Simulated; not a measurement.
# PrB: the cost of one run

Program: an electronic-structure code. Level of theory: DFT PBE, scalar-relativistic, plane waves, PAW; 4f electrons in the core of a trivalent norm-conserving potential. These are calculated values, not measurements.

2 further runs of the same task are left out: 1 that didn't finish, 1 set aside as unsound or not needed.

### Step 1. Starting point

Symmetry: Fm-3m, No. 225, cubic system. The conventional cell has a = 5.011 Å, b = 5.011 Å, c = 5.011 Å, α = 90.00°, β = 90.00°, γ = 90.00°. Pr (site symmetry m-3m) is surrounded by 6 B at 2.51 Å. B (site symmetry m-3m) has 6 Pr at 2.51 Å in its first shell of neighbours.

Coordinates:

```xyz
2
Lattice="0.0000 2.5053 2.5053 2.5053 0.0000 2.5053 2.5053 2.5053 0.0000" Properties=species:S:1:pos:R:3 pbc="T T T"
Pr    2.5053    2.5053    2.5053
B     0.0000    0.0000    0.0000
```

A structure generator made this guess: species swapped into a database cell of BeO (Fm-3m, No. 225), with B on the Be sites and Pr on the O sites. The dimensions are guesses.

### Step 2. A first look at the guess

input.yaml

```yaml
crystal:
  lattice:
    - [0.0, 2.5052526, 2.5052526]
    - [2.5052526, 0.0, 2.5052526]
    - [2.5052526, 2.5052526, 0.0]
  atoms:
    - { symbol: Pr, position: [0.5, 0.5, 0.5] }
    - { symbol: B, position: [0.0, 0.0, 0.0] }
basis:
  ecutwfc: 660
kpoints:
  mp_grid: { grid: [6, 6, 6] }
hamiltonian:
  xc: pbe
  pseudopotentials:
    kind: paw
    paw: { Pr: "pseudopotentials/pbe/nc/lanthanide_3plus/Pr.nc.paw" }
scf:
  occupations: { method: gaussian, width: 0.1 }
  lower_state_search: "off"
output:
  forces: true
  stress: true
  eigenvalues: true
```

The run is started by

```bash
dft run input.yaml --threads 1 --pin off --max-ram 2560MiB --backend cpu --events-out ev --progress --plain --runs-dir out
```

Q: Estimate wall time and peak memory on 1 thread of Intel Xeon at 2.50GHz (Skylake/Cascade Lake), shared host.

About 1.9 s, with a peak of 0.28 GiB.
